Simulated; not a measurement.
# CH4ClFOSi: two torsions

A grid of calculations on CH4ClFOSi, SMILES O[SiH](Cl)CF, to see where the energy is lowest and how it rises around there.

The runs use an electronic-structure code; RHF/def2-SVP.

## Step 1: The starting structure

SMILES `O[SiH](Cl)CF`, 9 atoms, charge 0, spin multiplicity 1.

Atoms are counted from 1 here; the program's logs count them from 0.

Bond lengths: O1–Si2 1.668 Å, O1–H6 0.978 Å, Si2–Cl3 2.084 Å, Si2–C4 1.909 Å, Si2–H7 1.493 Å, C4–F5 1.408 Å, C4–H8 1.112 Å, C4–H9 1.114 Å. Angles: Si2–O1–H6 110.6°, O1–Si2–Cl3 112.1°, O1–Si2–C4 105.2°, O1–Si2–H7 108.6°, Cl3–Si2–C4 108.3°, Cl3–Si2–H7 108.0°, C4–Si2–H7 114.6°, Si2–C4–F5 105.7°, Si2–C4–H8 114.1°, Si2–C4–H9 111.1°, F5–C4–H8 109.2°, F5–C4–H9 108.7°, H8–C4–H9 108.0°.

Coordinates:

```
O    -1.56967    0.91863    0.22205
Si    0.07239    0.73742    0.45289
Cl    1.17681    2.10730   -0.66348
C     0.47726   -1.01776   -0.17868
F    -0.34834   -1.21730   -1.30123
H    -1.86596    0.40727   -0.55691
H     0.37857    0.96460    1.89617
H     1.53902   -1.15923   -0.47594
H     0.22844   -1.78733    0.58803
```

This geometry comes from a loose relaxation at PBE in a small basis, which is not shown.

## Step 3: Plan of the scan

- dihedral H6–O1–Si2–C4: 15 values from −180 to 156 °, periodic
- dihedral O1–Si2–C4–F5: 15 values from −180 to 156 °, periodic

Nothing else is relaxed (all other coordinates rigid). Energies count from the relaxed molecule at the same level. Points are written as (first, second).

(The set-up runs are not shown.)

## Step 4: The run at (−108°, −84°)

The input, input.yaml:

```yaml
crystal:
  periodic: [false, false, false]
  atoms:
    - { symbol: O, position_ang: [-1.575478, 0.885755, 0.318529] }
    - { symbol: Si, position_ang: [0.041732, 0.684058, 0.425274] }
    - { symbol: Cl, position_ang: [0.868969, 0.416113, -1.454533] }
    - { symbol: C, position_ang: [0.432194, -0.855351, 1.451606] }
    - { symbol: F, position_ang: [0.406883, -0.505407, 2.781476] }
    - { symbol: H, position_ang: [-2.028523, 0.720374, -0.49481] }
    - { symbol: H, position_ang: [0.617975, 1.891679, 1.022615] }
    - { symbol: H, position_ang: [-0.281121, -1.664261, 1.289532] }
    - { symbol: H, position_ang: [1.429279, -1.234821, 1.217234] }
basis:
  gaussian: { orbitals: def2-SVP }
hamiltonian:
  xc: hf
output:
  forces: true
```

Command:

```
dft run input.yaml --threads 1 --pin off --max-ram 2560MiB --backend cpu --events-out ev --progress --plain --runs-dir out
```

The session goes on with these runs: all other points of the grid.

**Question.** What will these runs give? Wanted: lowest point; highest computed point; largest force on an atom.

**Answer**, as computed:

| quantity | value |
| --- | --- |
| lowest point | (−60°, 60°), 6 meV |
| highest computed point | (36°, 108°), 285 meV above the lowest |
| largest force on an atom (eV/Å) | 0.07 at (−60°, 60°) to 0.67 at (108°, 132°); 0.07 at the lowest point |
| time for the whole task | 7.7 min on 1 thread, shared host |

**Reading.** The lowest computed point is at (−60°, 60°), 6 meV from the relaxed molecule at the same level; the map holds 2 wells of about this depth. Higher local minima lie near (−60°, −60°) (11 meV above the lowest at that grid point); (−84°, −180°) (22 meV above the lowest at that grid point). The highest computed point, (36°, 108°), lies 285 meV above the lowest. On the interpolated surface the easiest way out of the lowest well to the well at (−60°, −60°) passes a barrier of about 60 meV. Round the minimum the valley is somewhat tilted: raising dihedral H6–O1–Si2–C4 shifts the best value of dihedral O1–Si2–C4–F5 downwards (coupling k₁₂/√(k₁₁k₂₂) about 0.4).

Hardware used for the timed run behind this: one thread of Arm Neoverse V1. The machine was shared, and the program was a development build.
